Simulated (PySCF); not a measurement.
# C₂H₇FSi₂: core binding energies at several levels of theory, part 2 of 4

PySCF 2.14.0. Atoms count from 0.

## (5) Core-electron binding energies: PBE0, X2C

What the job is given:

```
{"job": {"kind": "xps", "xc": "PBE0"}, "charge": 0, "multiplicity": 1}
F      2.532859    -0.771944     0.955931
Si     2.269643     0.315923    -0.227760
C      0.425888     0.451026    -0.441327
C     -0.430305    -0.270370     0.304654
Si    -2.296615    -0.187432     0.143451
H      2.937286    -0.176325    -1.466339
H      2.876619     1.612303     0.188413
H      0.026928     1.139807    -1.200672
H     -0.005485    -0.950755     1.057254
H     -2.648135     0.787421    -0.933121
H     -2.853126    -1.532505    -0.199600
H     -2.914941     0.248687     1.433460
```

Level: delta-SCF UKS PBE0, pcX-2 on the ionised atom, pcseg-1 elsewhere, spin-free X2C.

What it wrote:

```text
ground state, core basis on atom 0 (F), 144 functions
  cycle   1  E = -759.99727389  |g| = 5.80e-01
  cycle   2  E = -759.92285358  |g| = 9.27e-01
  cycle   3  E = -760.05543384  |g| = 6.00e-02
  cycle   4  E = -760.05595869  |g| = 3.58e-02
  cycle   5  E = -760.05627866  |g| = 9.76e-03
  cycle   6  E = -760.05630180  |g| = 2.81e-03
  cycle   7  E = -760.05630254  |g| = 3.24e-04
  E(ground) = -760.05632327 Eh
hole in F 1s of atom 0
  cycle   1  E = -733.74493618  |g| = 2.60e+00
  cycle   2  E = -733.92931716  |g| = 1.95e+00
  cycle   3  E = -734.63986087  |g| = 2.02e-01
  cycle   4  E = -734.64599321  |g| = 7.57e-02
  cycle   5  E = -734.64898817  |g| = 2.00e-02
  cycle   6  E = -734.64916898  |g| = 6.92e-03
  cycle   7  E = -734.64919520  |g| = 1.34e-03
  cycle   8  E = -734.64919665  |g| = 3.25e-04
  E(ion) = -734.64974977 Eh   <S^2> = 0.7550   hole on atom = 1.000   binding energy = 691.348 eV
ground state, core basis on atom 1 (Si), 155 functions
  cycle   1  E = -760.07835356  |g| = 2.22e-01
  cycle   2  E = -760.07746713  |g| = 1.11e-01
  cycle   3  E = -760.07800858  |g| = 9.07e-02
  cycle   4  E = -760.07934223  |g| = 9.93e-03
  cycle   5  E = -760.07935945  |g| = 3.82e-03
  cycle   6  E = -760.07936483  |g| = 2.17e-04
  E(ground) = -760.07868566 Eh
hole in Si 1s of atom 1
  cycle   1  E = -691.18538370  |g| = 4.38e+00
  cycle   2  E = -690.90765645  |g| = 2.09e+00
  cycle   3  E = -691.68066649  |g| = 9.30e-01
  cycle   4  E = -692.16935997  |g| = 4.06e-01
  cycle   5  E = -692.24012109  |g| = 1.62e-01
  cycle   6  E = -692.25287943  |g| = 2.07e-02
  cycle   7  E = -692.25312365  |g| = 9.48e-03
  cycle   8  E = -692.25317699  |g| = 3.44e-03
  cycle   9  E = -692.25318417  |g| = 1.26e-03
  cycle  10  E = -692.25318577  |g| = 7.80e-04
  cycle  11  E = -692.25318627  |g| = 1.75e-04
  E(ion) = -692.25249728 Eh   <S^2> = 0.7518   hole on atom = 1.000   binding energy = 1845.645 eV
hole in Si 2p of atom 1
  cycle   1  E = -755.79781678  |g| = 1.22e+00
  cycle   2  E = -755.81139081  |g| = 9.55e-01
  cycle   3  E = -756.06474172  |g| = 3.34e-01
  cycle   4  E = -756.11164391  |g| = 1.06e-01
  cycle   5  E = -756.11624566  |g| = 3.46e-02
  cycle   6  E = -756.11680155  |g| = 1.21e-02
  cycle   7  E = -756.11687452  |g| = 1.55e-03
  cycle   8  E = -756.11687648  |g| = 8.52e-04
  cycle   9  E = -756.11687517  |g| = 2.32e-04
  E(ion) = -756.11619998 Eh   <S^2> = 0.7520   hole on atom = 1.002   binding energy = 107.825 eV
  2p3/2 = 107.554 eV   2p1/2 = 108.175 eV
ground state, core basis on atom 2 (C), 144 functions
  cycle   1  E = -760.00634447  |g| = 6.14e-02
  cycle   2  E = -760.00625127  |g| = 3.22e-02
  cycle   3  E = -760.00628278  |g| = 3.02e-02
  cycle   4  E = -760.00648188  |g| = 4.36e-03
  cycle   5  E = -760.00648757  |g| = 8.49e-04
  cycle   6  E = -760.00648881  |g| = 1.42e-04
  E(ground) = -760.00571260 Eh
hole in C 1s of atom 2
  cycle   1  E = -748.76688451  |g| = 1.52e+00
  cycle   2  E = -747.98531458  |g| = 1.84e+00
  cycle   3  E = -749.29388155  |g| = 3.30e-01
  cycle   4  E = -749.34224916  |g| = 1.38e-01
  cycle   5  E = -749.34904260  |g| = 5.80e-02
  cycle   6  E = -749.35038758  |g| = 6.12e-03
  cycle   7  E = -749.35046157  |g| = 3.60e-03
  cycle   8  E = -749.35050053  |g| = 2.93e-03
  cycle   9  E = -749.35051498  |g| = 1.30e-03
  cycle  10  E = -749.35052003  |g| = 3.91e-04
  E(ion) = -749.34970240 Eh   <S^2> = 0.7835   hole on atom = 1.000   binding energy = 289.965 eV
ground state, core basis on atom 3 (C), 144 functions
  cycle   1  E = -760.00588410  |g| = 6.10e-02
  cycle   2  E = -760.00559315  |g| = 4.05e-02
  cycle   3  E = -760.00570108  |g| = 3.47e-02
  cycle   4  E = -760.00601831  |g| = 9.56e-04
  cycle   5  E = -760.00601781  |g| = 2.27e-04
  E(ground) = -760.00521489 Eh
hole in C 1s of atom 3
  cycle   1  E = -748.76499761  |g| = 1.52e+00
  cycle   2  E = -747.94337860  |g| = 1.86e+00
  cycle   3  E = -749.29196493  |g| = 3.30e-01
  cycle   4  E = -749.34304065  |g| = 1.13e-01
  cycle   5  E = -749.34846924  |g| = 4.05e-02
  cycle   6  E = -749.34944391  |g| = 9.05e-03
  cycle   7  E = -749.34954499  |g| = 4.65e-03
  cycle   8  E = -749.34959379  |g| = 3.46e-03
  cycle   9  E = -749.34962566  |g| = 1.79e-03
  cycle  10  E = -749.34963454  |g| = 4.68e-04
  E(ion) = -749.34878784 Eh   <S^2> = 0.7894   hole on atom = 1.000   binding energy = 289.976 eV
ground state, core basis on atom 4 (Si), 155 functions
  cycle   1  E = -760.07000208  |g| = 2.08e-01
  cycle   2  E = -760.07002982  |g| = 2.96e-02
  cycle   3  E = -760.06995889  |g| = 2.93e-02
  cycle   4  E = -760.07014543  |g| = 8.70e-03
  cycle   5  E = -760.07016476  |g| = 1.43e-03
  cycle   6  E = -760.07016473  |g| = 1.49e-04
  E(ground) = -760.06936919 Eh
hole in Si 1s of atom 4
  cycle   1  E = -691.21194652  |g| = 4.38e+00
  cycle   2  E = -691.66336522  |g| = 1.86e+00
  cycle   3  E = -692.12078398  |g| = 5.57e-01
  cycle   4  E = -692.23028709  |g| = 3.24e-01
  cycle   5  E = -692.28643113  |g| = 8.83e-02
  cycle   6  E = -692.29030708  |g| = 1.63e-02
  cycle   7  E = -692.29043359  |g| = 5.87e-03
  cycle   8  E = -692.29045366  |g| = 6.26e-04
  cycle   9  E = -692.29045412  |g| = 3.06e-04
  E(ion) = -692.28966081 Eh   <S^2> = 0.7519   hole on atom = 1.000   binding energy = 1844.380 eV
hole in Si 2p of atom 4
  cycle   1  E = -755.82171118  |g| = 1.22e+00
  cycle   2  E = -755.87428699  |g| = 9.00e-01
  cycle   3  E = -756.11866160  |g| = 2.31e-01
  cycle   4  E = -756.14225534  |g| = 1.20e-01
  cycle   5  E = -756.14942106  |g| = 2.87e-02
  cycle   6  E = -756.14982741  |g| = 8.10e-03
  cycle   7  E = -756.14986548  |g| = 9.88e-04
  cycle   8  E = -756.14986674  |g| = 4.60e-04
  E(ion) = -756.14909369 Eh   <S^2> = 0.7529   hole on atom = 1.002   binding energy = 106.676 eV
  2p3/2 = 106.464 eV   2p1/2 = 107.080 eV
```

It took 52 s on 1 thread of Arm Neoverse V1, shared host; peak memory 0.66 GiB.

The holes in one table. −ε is the ground-state orbital energy:

```csv
hole,stands for,environment,ΔSCF (eV; 2p as the shell's mean),−ε (eV),⟨S²⟩
F1s on F0,F0,fluorine bonded to Si,691.35,674.2,0.755
Si1s on Si1,Si1,"silicon bonded to C, F, 2 H",1845.64,1807.7,0.752
Si2p on Si1,Si1,"silicon bonded to C, F, 2 H",107.76,100.5,0.752
C1s on C2,C2,alkene CH,289.96,278.9,0.784
C1s on C3,C3,alkene CH,289.98,278.9,0.789
Si1s on Si4,Si4,"silicon bonded to C, 3 H",1844.38,1806.7,0.752
Si2p on Si4,Si4,"silicon bonded to C, 3 H",106.67,99.6,0.753
```

With the spin-orbit splitting: Si1 2p3/2 107.55, 2p1/2 108.18 eV; Si4 2p3/2 106.46, 2p1/2 107.08 eV. The table gives each 2p level as the mean over the whole 2p shell (two parts 2p3/2, one part 2p1/2), which differs a little from the single hole in the log.

## (6) X-ray photoelectron lines: PBE, X2C

Same as in step 5 but for these lines:

```diff
@@ -1,2 +1,2 @@
-{"job": {"kind": "xps", "xc": "PBE0"}, "charge": 0, "multiplicity": 1}
+{"job": {"kind": "xps", "xc": "PBE"}, "charge": 0, "multiplicity": 1}
 F      2.532859    -0.771944     0.955931
```

Method: delta-SCF UKS PBE, pcX-2 on the ionised atom, pcseg-1 elsewhere, spin-free X2C.

What it wrote:

```text
ground state, core basis on atom 0 (F), 144 functions
  cycle   1  E = -759.90661867  |g| = 6.73e-01
  cycle   2  E = -759.63424964  |g| = 1.45e+00
  cycle   3  E = -759.98730476  |g| = 1.43e-01
  cycle   4  E = -759.99063166  |g| = 7.97e-02
  cycle   5  E = -759.99208315  |g| = 3.38e-02
  cycle   6  E = -759.99236030  |g| = 9.51e-03
  cycle   7  E = -759.99238966  |g| = 1.60e-03
  cycle   8  E = -759.99239022  |g| = 2.86e-04
  E(ground) = -759.99236793 Eh
hole in F 1s of atom 0
  cycle   1  E = -733.68503948  |g| = 2.62e+00
  cycle   2  E = -733.32406271  |g| = 2.37e+00
  cycle   3  E = -734.53912587  |g| = 3.61e-01
  cycle   4  E = -734.57554636  |g| = 1.64e-01
  cycle   5  E = -734.59116716  |g| = 6.90e-02
  cycle   6  E = -734.59321268  |g| = 3.53e-02
  cycle   7  E = -734.59385511  |g| = 1.06e-02
  cycle   8  E = -734.59392511  |g| = 1.22e-03
  cycle   9  E = -734.59392408  |g| = 1.99e-04
  E(ion) = -734.59463566 Eh   <S^2> = 0.7540   hole on atom = 1.000   binding energy = 691.107 eV
ground state, core basis on atom 1 (Si), 155 functions
  cycle   1  E = -760.01542973  |g| = 2.77e-01
  cycle   2  E = -760.01322368  |g| = 1.42e-01
  cycle   3  E = -760.01089353  |g| = 1.76e-01
  cycle   4  E = -760.01617545  |g| = 3.32e-02
  cycle   5  E = -760.01640157  |g| = 1.39e-02
  cycle   6  E = -760.01645287  |g| = 1.00e-03
  cycle   7  E = -760.01645277  |g| = 2.87e-04
  E(ground) = -760.01557228 Eh
hole in Si 1s of atom 1
  cycle   1  E = -691.15794597  |g| = 4.42e+00
  cycle   2  E = -688.42170271  |g| = 2.94e+00
  cycle   3  E = -666.78777389  |g| = 4.04e+00
  cycle   4  E = -691.67751119  |g| = 1.14e+00
  cycle   5  E = -692.00079267  |g| = 8.36e-01
  cycle   6  E = -692.20560924  |g| = 2.32e-01
  cycle   7  E = -692.22443234  |g| = 1.46e-01
  cycle   8  E = -692.23538398  |g| = 2.69e-02
  cycle   9  E = -692.23581262  |g| = 4.26e-03
  cycle  10  E = -692.23582228  |g| = 1.93e-03
  cycle  11  E = -692.23582322  |g| = 6.45e-04
  cycle  12  E = -692.23582393  |g| = 4.38e-05
  E(ion) = -692.23493108 Eh   <S^2> = 0.7513   hole on atom = 1.000   binding energy = 1844.405 eV
hole in Si 2p of atom 1
  cycle   1  E = -755.74569148  |g| = 1.23e+00
  cycle   2  E = -753.46560523  |g| = 1.85e+00
  cycle   3  E = -755.64934492  |g| = 7.23e-01
  cycle   4  E = -755.98972153  |g| = 3.70e-01
  cycle   5  E = -756.05407334  |g| = 1.63e-01
  cycle   6  E = -756.06718754  |g| = 5.01e-02
  cycle   7  E = -756.06821702  |g| = 2.05e-02
  cycle   8  E = -756.06837013  |g| = 3.29e-03
  cycle   9  E = -756.06837547  |g| = 1.08e-03
  cycle  10  E = -756.06837579  |g| = 3.95e-04
  E(ion) = -756.06750064 Eh   <S^2> = 0.7513   hole on atom = 1.002   binding energy = 107.433 eV
  2p3/2 = 107.147 eV   2p1/2 = 107.778 eV
ground state, core basis on atom 2 (C), 144 functions
  cycle   1  E = -759.94302662  |g| = 7.80e-02
  cycle   2  E = -759.94228915  |g| = 6.47e-02
  cycle   3  E = -759.94230078  |g| = 6.38e-02
  cycle   4  E = -759.94322584  |g| = 1.72e-02
  cycle   5  E = -759.94330423  |g| = 3.41e-03
  cycle   6  E = -759.94330764  |g| = 4.67e-04
  E(ground) = -759.94225066 Eh
hole in C 1s of atom 2
  cycle   1  E = -748.71761640  |g| = 1.53e+00
  cycle   2  E = -746.64873639  |g| = 2.40e+00
  cycle   3  E = -749.14120030  |g| = 4.98e-01
  cycle   4  E = -749.19461721  |g| = 4.51e-01
  cycle   5  E = -749.28765676  |g| = 1.66e-01
  cycle   6  E = -749.30144227  |g| = 3.07e-02
  cycle   7  E = -749.30185427  |g| = 1.96e-02
  cycle   8  E = -749.30199228  |g| = 2.52e-03
  cycle   9  E = -749.30199817  |g| = 7.26e-04
  cycle  10  E = -749.30199882  |g| = 2.36e-04
  E(ion) = -749.30089456 Eh   <S^2> = 0.7722   hole on atom = 1.000   binding energy = 289.566 eV
ground state, core basis on atom 3 (C), 144 functions
  cycle   1  E = -759.94257428  |g| = 7.60e-02
  cycle   2  E = -759.94121706  |g| = 7.60e-02
  cycle   3  E = -759.94142254  |g| = 7.00e-02
  cycle   4  E = -759.94277634  |g| = 3.05e-03
  cycle   5  E = -759.94278103  |g| = 8.74e-04
  cycle   6  E = -759.94277999  |g| = 1.90e-04
  E(ground) = -759.94168805 Eh
hole in C 1s of atom 3
  cycle   1  E = -748.71580627  |g| = 1.53e+00
  cycle   2  E = -746.54304249  |g| = 2.41e+00
  cycle   3  E = -749.13187341  |g| = 5.19e-01
  cycle   4  E = -749.18335301  |g| = 4.85e-01
  cycle   5  E = -749.28211926  |g| = 1.90e-01
  cycle   6  E = -749.30065740  |g| = 2.23e-02
  cycle   7  E = -749.30093273  |g| = 6.38e-03
  cycle   8  E = -749.30095228  |g| = 3.08e-03
  cycle   9  E = -749.30095676  |g| = 1.09e-03
  cycle  10  E = -749.30096039  |g| = 3.95e-04
  E(ion) = -749.29981618 Eh   <S^2> = 0.7745   hole on atom = 1.000   binding energy = 289.580 eV
ground state, core basis on atom 4 (Si), 155 functions
  cycle   1  E = -760.00763004  |g| = 2.67e-01
  cycle   2  E = -760.00758902  |g| = 4.47e-02
  cycle   3  E = -760.00716068  |g| = 5.37e-02
  cycle   4  E = -760.00765284  |g| = 2.65e-02
  cycle   5  E = -760.00783920  |g| = 4.37e-03
  cycle   6  E = -760.00784535  |g| = 7.01e-04
  cycle   7  E = -760.00784610  |g| = 1.58e-04
  E(ground) = -760.00678080 Eh
hole in Si 1s of atom 4
  cycle   1  E = -691.18270331  |g| = 4.42e+00
  cycle   2  E = -690.50121983  |g| = 2.55e+00
  cycle   3  E = -691.20586634  |g| = 1.23e+00
  cycle   4  E = -691.96309812  |g| = 7.16e-01
  cycle   5  E = -692.19085098  |g| = 3.86e-01
  cycle   6  E = -692.26811480  |g| = 6.64e-02
  cycle   7  E = -692.26951861  |g| = 4.50e-02
  cycle   8  E = -692.27049141  |g| = 8.15e-03
  cycle   9  E = -692.27052595  |g| = 2.74e-03
  cycle  10  E = -692.27052917  |g| = 9.45e-04
  cycle  11  E = -692.27053025  |g| = 1.48e-04
  E(ion) = -692.26947072 Eh   <S^2> = 0.7515   hole on atom = 1.000   binding energy = 1843.226 eV
hole in Si 2p of atom 4
  cycle   1  E = -755.76843914  |g| = 1.23e+00
  cycle   2  E = -755.34806257  |g| = 1.33e+00
  cycle   3  E = -755.94242014  |g| = 4.92e-01
  cycle   4  E = -756.05032416  |g| = 2.98e-01
  cycle   5  E = -756.09540009  |g| = 8.85e-02
  cycle   6  E = -756.09906694  |g| = 3.36e-02
  cycle   7  E = -756.09976798  |g| = 2.80e-03
  cycle   8  E = -756.09977421  |g| = 1.28e-03
  cycle   9  E = -756.09977367  |g| = 4.68e-04
  E(ion) = -756.09873947 Eh   <S^2> = 0.7518   hole on atom = 1.002   binding energy = 106.343 eV
  2p3/2 = 106.128 eV   2p1/2 = 106.751 eV
```

Run time: 27 s. Hardware: 1 thread of Arm Neoverse V1, shared host; peak memory 0.49 GiB.

Binding energies by hole, beside the orbital energy of the ground state; the difference holds orbital relaxation and, for a density functional, its self-interaction error:

```csv
hole,stands for,environment,ΔSCF (eV; 2p as the shell's mean),−ε (eV),⟨S²⟩
F1s on F0,F0,fluorine bonded to Si,691.11,660.2,0.754
Si1s on Si1,Si1,"silicon bonded to C, F, 2 H",1844.41,1784.4,0.751
Si2p on Si1,Si1,"silicon bonded to C, F, 2 H",107.36,94.9,0.751
C1s on C2,C2,alkene CH,289.57,269.6,0.772
C1s on C3,C3,alkene CH,289.58,269.6,0.775
Si1s on Si4,Si4,"silicon bonded to C, 3 H",1843.23,1783.5,0.751
Si2p on Si4,Si4,"silicon bonded to C, 3 H",106.34,94.1,0.752
```

With the spin-orbit splitting: Si1 2p3/2 107.15, 2p1/2 107.78 eV; Si4 2p3/2 106.13, 2p1/2 106.75 eV. The table gives each 2p level as the mean over the whole 2p shell (two parts 2p3/2, one part 2p1/2), which differs a little from the single hole in the log.

## (7) Core holes by ΔSCF: HF, X2C

Same as in step 6 but for these lines:

```diff
@@ -1,2 +1,2 @@
-{"job": {"kind": "xps", "xc": "PBE"}, "charge": 0, "multiplicity": 1}
+{"job": {"kind": "xps", "xc": "HF"}, "charge": 0, "multiplicity": 1}
 F      2.532859    -0.771944     0.955931
```

With the program's defaults for keys left out, this is: delta-SCF UKS HF, pcX-2 on the ionised atom, pcseg-1 elsewhere, spin-free X2C.

What it wrote:

```text
ground state, core basis on atom 0 (F), 144 functions
  cycle   1  E = -758.25851863  |g| = 5.57e-01
  cycle   2  E = -758.33065591  |g| = 3.29e-01
  cycle   3  E = -758.34675619  |g| = 6.29e-02
  cycle   4  E = -758.34823688  |g| = 1.04e-02
  cycle   5  E = -758.34828859  |g| = 2.84e-03
  cycle   6  E = -758.34829251  |g| = 1.25e-03
  cycle   7  E = -758.34829317  |g| = 2.77e-04
  E(ground) = -758.34829317 Eh
hole in F 1s of atom 0
  cycle   1  E = -732.04710480  |g| = 2.56e+00
  cycle   2  E = -732.72418024  |g| = 1.15e+00
  cycle   3  E = -732.93592866  |g| = 7.67e-02
  cycle   4  E = -732.93744299  |g| = 1.71e-02
  cycle   5  E = -732.93765040  |g| = 8.76e-03
  cycle   6  E = -732.93770002  |g| = 2.80e-03
  cycle   7  E = -732.93770726  |g| = 6.62e-04
  cycle   8  E = -732.93770771  |g| = 2.50e-04
  E(ion) = -732.93770771 Eh   <S^2> = 0.7606   hole on atom = 1.000   binding energy = 691.457 eV
ground state, core basis on atom 1 (Si), 155 functions
  cycle   1  E = -758.36893148  |g| = 9.35e-02
  cycle   2  E = -758.36949119  |g| = 3.92e-02
  cycle   3  E = -758.36970525  |g| = 1.02e-02
  cycle   4  E = -758.36972299  |g| = 8.80e-04
  cycle   5  E = -758.36972340  |g| = 3.75e-04
  E(ground) = -758.36972340 Eh
hole in Si 1s of atom 1
  cycle   1  E = -689.38510807  |g| = 4.31e+00
  cycle   2  E = -690.32250490  |g| = 1.00e+00
  cycle   3  E = -690.41794355  |g| = 1.25e-01
  cycle   4  E = -690.42235151  |g| = 5.68e-02
  cycle   5  E = -690.42356459  |g| = 8.36e-03
  cycle   6  E = -690.42364906  |g| = 3.73e-03
  cycle   7  E = -690.42367219  |g| = 1.71e-03
  cycle   8  E = -690.42367865  |g| = 8.46e-04
  cycle   9  E = -690.42368062  |g| = 5.51e-04
  cycle  10  E = -690.42368204  |g| = 4.33e-04
  E(ion) = -690.42368204 Eh   <S^2> = 0.7542   hole on atom = 1.000   binding energy = 1848.906 eV
hole in Si 2p of atom 1
  cycle   1  E = -754.10037273  |g| = 1.20e+00
  cycle   2  E = -754.37823189  |g| = 3.98e-01
  cycle   3  E = -754.40864009  |g| = 6.43e-02
  cycle   4  E = -754.41027555  |g| = 2.84e-02
  cycle   5  E = -754.41071066  |g| = 7.43e-03
  cycle   6  E = -754.41080102  |g| = 3.63e-03
  cycle   7  E = -754.41082344  |g| = 1.58e-03
  cycle   8  E = -754.41082777  |g| = 7.21e-04
  cycle   9  E = -754.41082882  |g| = 3.81e-04
  E(ion) = -754.41082882 Eh   <S^2> = 0.7561   hole on atom = 1.002   binding energy = 107.727 eV
  2p3/2 = 107.505 eV   2p1/2 = 108.099 eV
ground state, core basis on atom 2 (C), 144 functions
  cycle   1  E = -758.29447286  |g| = 2.98e-02
  cycle   2  E = -758.29460510  |g| = 6.35e-03
  cycle   3  E = -758.29461587  |g| = 3.52e-03
  cycle   4  E = -758.29461882  |g| = 6.93e-04
  cycle   5  E = -758.29461910  |g| = 2.19e-04
  E(ground) = -758.29461910 Eh
hole in C 1s of atom 2
  cycle   1  E = -747.04581671  |g| = 1.50e+00
  cycle   2  E = -747.34465300  |g| = 9.09e-01
  cycle   3  E = -747.62249896  |g| = 1.31e-01
  cycle   4  E = -747.63112656  |g| = 3.88e-02
  cycle   5  E = -747.63238703  |g| = 2.15e-02
  cycle   6  E = -747.63364273  |g| = 1.47e-02
  cycle   7  E = -747.63448233  |g| = 1.14e-02
  cycle   8  E = -747.63514862  |g| = 8.89e-03
  cycle   9  E = -747.63581046  |g| = 4.06e-03
  cycle  10  E = -747.63595431  |g| = 1.08e-03
  cycle  11  E = -747.63595784  |g| = 3.89e-04
  E(ion) = -747.63595784 Eh   <S^2> = 0.9259   hole on atom = 1.000   binding energy = 290.037 eV
ground state, core basis on atom 3 (C), 144 functions
  cycle   1  E = -758.29415149  |g| = 2.83e-02
  cycle   2  E = -758.29424718  |g| = 7.78e-03
  cycle   3  E = -758.29425966  |g| = 3.90e-03
  cycle   4  E = -758.29426350  |g| = 3.31e-04
  E(ground) = -758.29426350 Eh
hole in C 1s of atom 3
  cycle   1  E = -747.04327660  |g| = 1.50e+00
  cycle   2  E = -747.33081322  |g| = 9.25e-01
  cycle   3  E = -747.62045978  |g| = 1.36e-01
  cycle   4  E = -747.62976781  |g| = 4.01e-02
  cycle   5  E = -747.63115349  |g| = 2.26e-02
  cycle   6  E = -747.63262901  |g| = 1.67e-02
  cycle   7  E = -747.63385729  |g| = 1.38e-02
  cycle   8  E = -747.63489047  |g| = 1.14e-02
  cycle   9  E = -747.63619236  |g| = 5.40e-03
  cycle  10  E = -747.63642271  |g| = 1.37e-03
  cycle  11  E = -747.63643003  |g| = 3.91e-04
  E(ion) = -747.63643003 Eh   <S^2> = 1.0009   hole on atom = 1.000   binding energy = 290.014 eV
ground state, core basis on atom 4 (Si), 155 functions
  cycle   1  E = -758.35930433  |g| = 7.28e-02
  cycle   2  E = -758.35950550  |g| = 8.28e-03
  cycle   3  E = -758.35951958  |g| = 3.36e-03
  cycle   4  E = -758.35952277  |g| = 8.51e-04
  cycle   5  E = -758.35952311  |g| = 2.65e-04
  E(ground) = -758.35952311 Eh
hole in Si 1s of atom 4
  cycle   1  E = -689.41401767  |g| = 4.32e+00
  cycle   2  E = -690.36513583  |g| = 1.00e+00
  cycle   3  E = -690.46206332  |g| = 8.87e-02
  cycle   4  E = -690.46449841  |g| = 3.06e-02
  cycle   5  E = -690.46498127  |g| = 7.21e-03
  cycle   6  E = -690.46505113  |g| = 3.81e-03
  cycle   7  E = -690.46507408  |g| = 1.91e-03
  cycle   8  E = -690.46508356  |g| = 1.03e-03
  cycle   9  E = -690.46508696  |g| = 6.86e-04
  cycle  10  E = -690.46508913  |g| = 5.55e-04
  cycle  11  E = -690.46509043  |g| = 5.18e-04
  cycle  12  E = -690.46509167  |g| = 5.09e-04
  cycle  13  E = -690.46509549  |g| = 4.90e-04
  E(ion) = -690.46509549 Eh   <S^2> = 0.7554   hole on atom = 1.000   binding energy = 1847.501 eV
hole in Si 2p of atom 4
  cycle   1  E = -754.12546481  |g| = 1.20e+00
  cycle   2  E = -754.41557786  |g| = 3.94e-01
  cycle   3  E = -754.44423258  |g| = 4.08e-02
  cycle   4  E = -754.44517439  |g| = 2.31e-02
  cycle   5  E = -754.44551807  |g| = 7.46e-03
  cycle   6  E = -754.44563260  |g| = 4.14e-03
  cycle   7  E = -754.44566954  |g| = 1.87e-03
  cycle   8  E = -754.44567831  |g| = 9.25e-04
  cycle   9  E = -754.44568075  |g| = 5.59e-04
  cycle  10  E = -754.44568193  |g| = 4.55e-04
  E(ion) = -754.44568193 Eh   <S^2> = 0.7615   hole on atom = 1.002   binding energy = 106.501 eV
  2p3/2 = 106.299 eV   2p1/2 = 106.894 eV
```

It took 38 s on 1 thread of Arm Neoverse V1, shared host; peak memory 0.49 GiB.

The holes in one table. −ε is the ground-state orbital energy:

```csv
hole,stands for,environment,ΔSCF (eV; 2p as the shell's mean),−ε (eV),⟨S²⟩
F1s on F0,F0,fluorine bonded to Si,691.46,715.7,0.761
Si1s on Si1,Si1,"silicon bonded to C, F, 2 H",1848.91,1877.2,0.754
Si2p on Si1,Si1,"silicon bonded to C, F, 2 H",107.70,116.1,0.756
C1s on C2,C2,alkene CH,290.04 (doubtful),306.1,0.926
C1s on C3,C3,alkene CH,290.01 (doubtful),306.1,1.001
Si1s on Si4,Si4,"silicon bonded to C, 3 H",1847.50,1876.1,0.755
Si2p on Si4,Si4,"silicon bonded to C, 3 H",106.50,115.2,0.761
```

Doubtful: the ion did not converge, its hole moved, or its ⟨S²⟩ is well above 0.75.

With the spin-orbit splitting: Si1 2p3/2 107.50, 2p1/2 108.10 eV; Si4 2p3/2 106.30, 2p1/2 106.89 eV. The table gives each 2p level as the mean over the whole 2p shell (two parts 2p3/2, one part 2p1/2), which differs a little from the single hole in the log.

(Continued in part 3 of 4.)
